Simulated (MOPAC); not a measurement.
**MoNH2S2Cl (SMILES [NH2][Mo](=[S])(=[S])[Cl]): a chain of runs**

We compute a structure relaxation (singlet MoNH2S2Cl, PM6), then the harmonic vibrations (singlet MoNH2S2Cl, PM6), then energy and one-electron properties (singlet MoNH2S2Cl, PM6), then the excited states (singlet MoNH2S2Cl, INDO/S(6 orbitals)), then the energy (doublet MoNH2S2Cl−, PM6), then a structure relaxation (doublet MoNH2S2Cl−, PM6) of ClH2MoNS2. 

Program for the calculation: MOPAC 23.2.5.

3 further runs of the same task are left out: 2 that didn't finish, 1 set aside as unsound or not needed.

## Step 1: Starting point

The species is MoNH2S2Cl (7 atoms), meant as a singlet with charge 0. SMILES: `[NH2][Mo](=[S])(=[S])[Cl]`. Geometry: a rough force-field guess. This is one conformer, not always the lowest. The run starts from this shape.

Bond lengths: N1–Mo2 2.056 Å, Mo2–S3 2.034 Å, Mo2–S4 2.016 Å, Mo2–Cl5 2.388 Å, N1–H6 1.068 Å, N1–H7 1.063 Å. Angles: N1–Mo2–S3 108.6°, N1–Mo2–S4 111.4°, N1–Mo2–Cl5 109.6°, S3–Mo2–S4 107.5°, S3–Mo2–Cl5 110.0°, S4–Mo2–Cl5 109.7°, Mo2–N1–H6 111.1°, Mo2–N1–H7 109.2°, H6–N1–H7 103.1°.

## Step 2: A geometry optimisation at PM6 (COSMO acetonitrile) (run 1)

File input.mop:

```
PM6 GNORM=0.01 CYCLES=300 EPS=35.7 EF GRADIENTS AUX(PRECISION=6) T=10M THREADS=1
job ClH2MoNS2
[NH2][Mo](=[S])(=[S])[Cl]
N     0.000000  0    0.000000  0    0.000000  0   0   0   0
Mo    2.056212  1    0.000000  0    0.000000  0   1   0   0
S     2.034083  1  108.645430  1    0.000000  0   2   1   0
S     2.016312  1  107.463510  1  120.596150  1   2   3   1
Cl    2.387980  1  109.730690  1 -119.639350  1   2   4   3
H     1.067625  1  111.123190  1 -178.184190  1   1   2   4
H     1.063278  1  103.138670  1 -116.854380  1   1   6   2
```

Started as:

```console
mopac input.mop
```

input.out:

```text
MOPAC v23.2.5
PM6 CALCULATION RESULTS

 *  PM6        - The PM6 Hamiltonian to be used
 *  EPS=35.7   - USE COSMO IMPLICIT SOLVATION MODEL
 *  EF         - USE EF ROUTINE FOR MINIMUM SEARCH
 *  THREADS=1  - MULTI-THREADING NOT USED
 *  CYCLES=    - DO A MAXIMUM OF 300 STEPS
 *  GNORM      - EXIT WHEN GRADIENT NORM DROPS BELOW 0.010
 *  AUX        - OUTPUT AUXILIARY INFORMATION
 *  GRADIENTS  - ALL GRADIENTS TO BE PRINTED
PM6 GNORM=0.01 CYCLES=300 EPS=35.7 EF GRADIENTS AUX(PRECISION=6) T=10M THREADS=1
 job ClH2MoNS2
 [NH2][Mo](=[S])(=[S])[Cl]
  ATOM    CHEMICAL      BOND LENGTH      BOND ANGLE     TWIST ANGLE
 NUMBER    SYMBOL       (ANGSTROMS)      (DEGREES)       (DEGREES)
   (I)                     NA:I           NB:NA:I       NC:NB:NA:I       NA    NB    NC
     1       N          0.00000000       0.0000000       0.0000000        0     0     0
     2      Mo          2.05621200  *    0.0000000       0.0000000        1     0     0
     3       S          2.03408300  *  108.6454300  *    0.0000000        2     1     0
     4       S          2.01631200  *  107.4635100  *  120.5961500  *     2     3     1
     5      Cl          2.38798000  *  109.7306900  * -119.6393500  *     2     4     3
     6       H          1.06762500  *  111.1231900  * -178.1841900  *     1     2     4
     7       H          1.06327800  *  103.1386700  * -116.8543800  *     1     6     2

          CARTESIAN COORDINATES

    NO.       ATOM           X           Y           Z

     1         N          0.0000      0.0000      0.0000
     2        Mo          2.0562      0.0000      0.0000
     3         S          2.7065      1.9273      0.0000
     4         S          2.7903     -0.8863     -1.6556
     5        Cl          2.8562     -1.1337      1.9435
     6         H         -0.3847      0.4976      0.8627
     7         H         -0.3492      0.6033     -0.8029

           Empirical Formula: H2 N Mo S2 Cl  =     7 atoms

      MOLECULAR POINT GROUP   :   C1

      RHF CALCULATION, NO. OF DOUBLY OCCUPIED LEVELS = 16

          Geometry optimization using EF

          DIAGONAL MATRIX USED AS START HESSIAN

 CYCLE:     1 TIME:   0.039 TIME LEFT: 10.00M  GRAD.:   121.921 HEAT: -2.595468
 CYCLE:     2 TIME:   0.012 TIME LEFT: 10.00M  GRAD.:    34.288 HEAT: -14.94565
 CYCLE:     3 TIME:   0.012 TIME LEFT: 10.00M  GRAD.:    23.397 HEAT: -18.09440
 CYCLE:     4 TIME:   0.012 TIME LEFT: 10.00M  GRAD.:    28.929 HEAT: -20.21823
 CYCLE:     5 TIME:   0.016 TIME LEFT: 10.00M  GRAD.:    27.394 HEAT: -23.05297
 CYCLE:     6 TIME:   0.012 TIME LEFT: 10.00M  GRAD.:    22.836 HEAT: -26.18942
 CYCLE:     7 TIME:   0.012 TIME LEFT: 10.00M  GRAD.:    25.748 HEAT: -27.43442
 CYCLE:     8 TIME:   0.012 TIME LEFT: 10.00M  GRAD.:    16.464 HEAT: -28.45308
 CYCLE:     9 TIME:   0.016 TIME LEFT: 10.00M  GRAD.:    15.270 HEAT: -29.46613
 CYCLE:    10 TIME:   0.012 TIME LEFT: 10.00M  GRAD.:    12.460 HEAT: -29.71022
 CYCLE:    11 TIME:   0.012 TIME LEFT: 10.00M  GRAD.:     6.283 HEAT: -30.09096
 CYCLE:    12 TIME:   0.012 TIME LEFT: 10.00M  GRAD.:    10.836 HEAT: -30.24901
 CYCLE:    13 TIME:   0.012 TIME LEFT: 10.00M  GRAD.:     5.135 HEAT: -30.35771
 CYCLE:    14 TIME:   0.012 TIME LEFT: 10.00M  GRAD.:     3.160 HEAT: -30.47015
 CYCLE:    15 TIME:   0.012 TIME LEFT: 10.00M  GRAD.:     4.457 HEAT: -30.50760
 CYCLE:    16 TIME:   0.023 TIME LEFT: 10.00M  GRAD.:     3.610 HEAT: -30.53587
 CYCLE:    17 TIME:   0.055 TIME LEFT: 10.00M  GRAD.:     3.105 HEAT: -30.53716
 CYCLE:    18 TIME:   0.117 TIME LEFT:  9.99M  GRAD.:     2.964 HEAT: -30.53823

     TRUST RADIUS NOW LESS THAN  0.00010 OPTIMIZATION TERMINATING
      THE GEOMETRY MAY NOT BE COMPLETELY OPTIMIZED
      (TO CONTINUE, ADD 'LET DDMIN=0.0' TO THE KEYWORD LINE)

 -------------------------------------------------------------------------------
 PM6 GNORM=0.01 CYCLES=300 EPS=35.7 EF GRADIENTS AUX(PRECISION=6) T=10M THREADS=1
 job ClH2MoNS2
 [NH2][Mo](=[S])(=[S])[Cl]

     GEOMETRY OPTIMISED USING EIGENVECTOR FOLLOWING (EF).
     SCF FIELD WAS ACHIEVED

                              PM6 CALCULATION

          FINAL HEAT OF FORMATION =        -30.53823 KCAL/MOL =    -127.77196 KJ/MOL
          VAN DER WAALS AREA      =        155.01 SQUARE ANGSTROMS

          DIELECTRIC ENERGY       =         -1.51588 EV
          COSMO AREA              =        155.01 SQUARE ANGSTROMS
          COSMO VOLUME            =        153.66 CUBIC ANGSTROMS

          GRADIENT NORM           =          2.96399          =       1.12028 PER ATOM
          IONIZATION POTENTIAL    =          8.683530 EV
          HOMO LUMO ENERGIES (EV) =         -8.684 -0.377
          NO. OF FILLED LEVELS    =         16
          MOLECULAR WEIGHT        =        211.5355         POINT GROUP:  C1

          MOLECULAR DIMENSIONS (Angstroms)

            Atom       Atom       Distance
            H     7    S     3     4.32192
            H     6    S     4     4.05203
           Cl     5    S     3     3.16591

          SCF CALCULATIONS        =         44

          WALL-CLOCK TIME         =      0.539 SECONDS
          COMPUTATION TIME        =      0.536 SECONDS

          LARGEST ATOMIC GRADIENTS

          Atom     Label                     Cartesian Gradients           Cartesian Coordinates       |Gradient|
                                           X          Y          Z        X          Y          Z

             3       S                   2.176     -0.570      0.000    2.74668    1.99595    0.00000      2.249
             6       H                   0.536     -0.884     -0.786   -0.55390    0.73122    0.46600      1.298
             4       S                  -0.803      0.361     -0.384    2.53583   -1.14702   -1.65633      0.961
             5      Cl                  -0.577     -0.247     -0.121    2.54863   -1.19376    1.97721      0.639
             2      Mo                   0.635      0.000      0.000    1.89341    0.00000    0.00000      0.635
             7       H                   0.535      0.022     -0.141   -0.66792   -0.61134   -0.47078      0.553

       FINAL  POINT  AND  DERIVATIVES

   PARAMETER     ATOM    TYPE            VALUE        GRADIENT
      1          2 Mo    BOND            1.893407      0.635424  KCAL/ANGSTROM
      2          3  S    BOND            2.170689      2.175543  KCAL/ANGSTROM
      3          3  S    ANGLE         113.146748     -0.569768  KCAL/RADIAN
      4          4  S    BOND            2.114663     -0.803142  KCAL/ANGSTROM
      5          4  S    ANGLE         112.292294      0.360861  KCAL/RADIAN
      6          4  S    DIHEDRAL      122.163813     -0.384258  KCAL/RADIAN
      7          5 Cl    BOND            2.400779     -0.577383  KCAL/ANGSTROM
      8          5 Cl    ANGLE         107.004502     -0.246783  KCAL/RADIAN
      9          5 Cl    DIHEDRAL     -121.390217     -0.120623  KCAL/RADIAN
     10          6  H    BOND            1.028903      0.536023  KCAL/ANGSTROM
     11          6  H    ANGLE         122.570459     -0.883812  KCAL/RADIAN
     12          6  H    DIHEDRAL     -157.211973     -0.785854  KCAL/RADIAN
     13          7  H    BOND            1.020529      0.534507  KCAL/ANGSTROM
     14          7  H    ANGLE         106.399152      0.022411  KCAL/RADIAN
     15          7  H    DIHEDRAL     -175.990107     -0.141156  KCAL/RADIAN

  ATOM    CHEMICAL      BOND LENGTH      BOND ANGLE     TWIST ANGLE
 NUMBER    SYMBOL       (ANGSTROMS)      (DEGREES)       (DEGREES)
   (I)                     NA:I           NB:NA:I       NC:NB:NA:I       NA    NB    NC
     1       N          0.00000000       0.0000000       0.0000000        0     0     0
     2      Mo          1.89340652  *    0.0000000       0.0000000        1     0     0
     3       S          2.17068904  *  113.1467483  *    0.0000000        2     1     0
     4       S          2.11466261  *  112.2922942  *  122.1638131  *     2     3     1
     5      Cl          2.40077870  *  107.0045015  * -121.3902167  *     2     4     3
     6       H          1.02890270  *  122.5704593  * -157.2119731  *     1     2     4
     7       H          1.02052919  *  106.3991520  * -175.9901073  *     1     6     2

                             CARTESIAN COORDINATES

   1    N        0.000000000     0.000000000     0.000000000
   2   Mo        1.893406518     0.000000000     0.000000000
   3    S        2.746677201     1.995950913     0.000000000
   4    S        2.535828788    -1.147020690    -1.656331825
   5   Cl        2.548631649    -1.193764964     1.977206008
   6    H       -0.553895733     0.731219820     0.466001992
   7    H       -0.667916083    -0.611336025    -0.470782531

           Empirical Formula: H2 N Mo S2 Cl  =     7 atoms

      MOLECULAR POINT GROUP   :   C1

                  EIGENVALUES
 -29.95197 -29.24535 -28.51283 -26.17726 -17.20790 -15.41008 -13.85858 -13.59145
 -12.76307 -11.12013 -10.75803 -10.35010 -10.10414  -9.36523  -9.00140  -8.68353
  -0.37675  -0.00331   0.24699   0.44575   0.99856   1.06384   2.13300   2.16088
   2.21118   2.33622   2.33821   2.54249   2.63139   2.68835   2.70656   2.93624
   3.64984   4.21791   4.27754   5.98853   6.95992  92.36335  92.50638  92.55680
  92.88016  92.88169

              NET ATOMIC CHARGES AND DIPOLE CONTRIBUTIONS

  ATOM NO.   TYPE          CHARGE      No. of ELECS.   s-Pop       p-Pop       d-Pop
    1          N          -0.217592        5.2176     1.47378     3.74381
    2         Mo           1.366302        4.6337     0.18286     0.27092     4.17992
    3          S          -0.793527        6.7935     1.93292     4.73764     0.12296
    4          S          -0.471404        6.4714     1.92037     4.41741     0.13363
    5         Cl          -0.420446        7.4204     1.99210     5.42648     0.00187
    6          H           0.270052        0.7299     0.72995
    7          H           0.266616        0.7334     0.73338
 DIPOLE           X         Y         Z       TOTAL
 POINT-CHG.   -10.506    -2.434    -0.241    10.787
 HYBRID         2.323     1.122    -1.002     2.768
 SUM           -8.182    -1.312    -1.243     8.380

          ATOMIC ORBITAL ELECTRON POPULATIONS

     Atom    s        px        py        pz      x^2-y^2     xz        z^2       yz        xy
    1  N   1.47378   1.24995   1.22795   1.26591
    2 Mo   0.18286   0.10237   0.07377   0.09478   0.77785   0.90378   0.83782   0.80758   0.85289
    3  S   1.93292   1.60336   1.55989   1.57439   0.03698   0.00979   0.01105   0.03221   0.03294
    4  S   1.92037   1.46405   1.45954   1.49382   0.01791   0.02833   0.04106   0.02768   0.01864
    5 Cl   1.99210   1.89217   1.83548   1.69884   0.00031   0.00043   0.00059   0.00032   0.00023
    6  H   0.72995
    7  H   0.73338

 *                    *
 * JOB ENDED NORMALLY *
 *                    *

 TOTAL JOB TIME:             0.55 SECONDS

 == MOPAC DONE ==
```

Run time: 0.57 s. Hardware: 1 thread of Arm Neoverse N1, shared host.

Step by step:

```
step  energy from the first frame kept (eV)
   0                                 0.0000
   1                                -0.5356
   2                                -0.6721
   3                                -0.7642
   4                                -0.8871
   5                                -1.0231
   6                                -1.0771
   7                                -1.1213
   8                                -1.1652
   9                                -1.1758
  10                                -1.1923
  11                                -1.1992
  12                                -1.2039
  13                                -1.2088
  14                                -1.2104
  15                                -1.2116
  16                                -1.2117
  17                                -1.2117
```

After the run. Bond lengths: N1–Mo2 1.893 Å, Mo2–S3 2.171 Å, Mo2–S4 2.115 Å, Mo2–Cl5 2.401 Å, N1–H6 1.029 Å, N1–H7 1.021 Å. Angles: N1–Mo2–S3 113.1°, N1–Mo2–S4 107.7°, N1–Mo2–Cl5 105.8°, S3–Mo2–S4 112.3°, S3–Mo2–Cl5 110.5°, S4–Mo2–Cl5 107.0°, Mo2–N1–H6 122.6°, Mo2–N1–H7 130.9°, H6–N1–H7 106.4°.

## Step 3: Vibrational wavenumbers at PM6 (COSMO acetonitrile) (run 2)

File job.mop:

```
pm6 eps=35.7 thermo force precise aux(precision=6) t=10m threads=1
job ClH2MoNS2
[NH2][Mo](=[S])(=[S])[Cl]
N      0.000000 1     0.000000 1     0.000000 1
Mo     1.893407 1     0.000000 1     0.000000 1
S      2.746677 1     1.995951 1     0.000000 1
S      2.535829 1    -1.147021 1    -1.656332 1
Cl     2.548632 1    -1.193765 1     1.977206 1
H     -0.553896 1     0.731220 1     0.466002 1
H     -0.667916 1    -0.611336 1    -0.470783 1
```

Started as:

```console
mopac job.mop
```

job.out, shortened:

```text
MOPAC v23.2.5
PM6 CALCULATION RESULTS
[...]
           Empirical Formula: H2 N Mo S2 Cl  =     7 atoms
      MOLECULAR POINT GROUP   :   C1
[...]
 DIPOLE           X         Y         Z       TOTAL
 POINT-CHG.   -10.506    -2.438    -0.243    10.788
 HYBRID         2.324     1.123    -1.001     2.768
 SUM           -8.183    -1.315    -1.244     8.380
          GRADIENT NORM =   4.26780
[...]
           GRADIENT NORM SHOULD BE LESS THAN ABOUT 1.0 FOR THERMO
[...]
 FREQUENCY            48.64         N 1 -- Mo2         +26.8% (325.7%)      3.2%
[...]
           FORCE CONSTANT IN CARTESIAN COORDINATES (Millidynes/A)
    ATOM   CHEMICAL       X               Y               Z
   NUMBER   SYMBOL  FORCE CONSTANT  FORCE CONSTANT  FORCE CONSTANT
      1       N        6.935465        3.668774        2.863275
      2      Mo        5.842171        4.644541        3.929411
      3       S        0.526407        2.632105        0.148028
      4       S        0.457448        1.302715        2.433382
      5      Cl        0.143518        0.303379        0.913132
      6       H        1.674010        2.228392        1.013613
      7       H        2.092553        1.820960        1.178948
[...]
 * JOB ENDED NORMALLY *
[...]
```

Wall time 3.6 s (1 thread of Arm Neoverse N1, shared host).

(Part 1 of 4 ends here.)
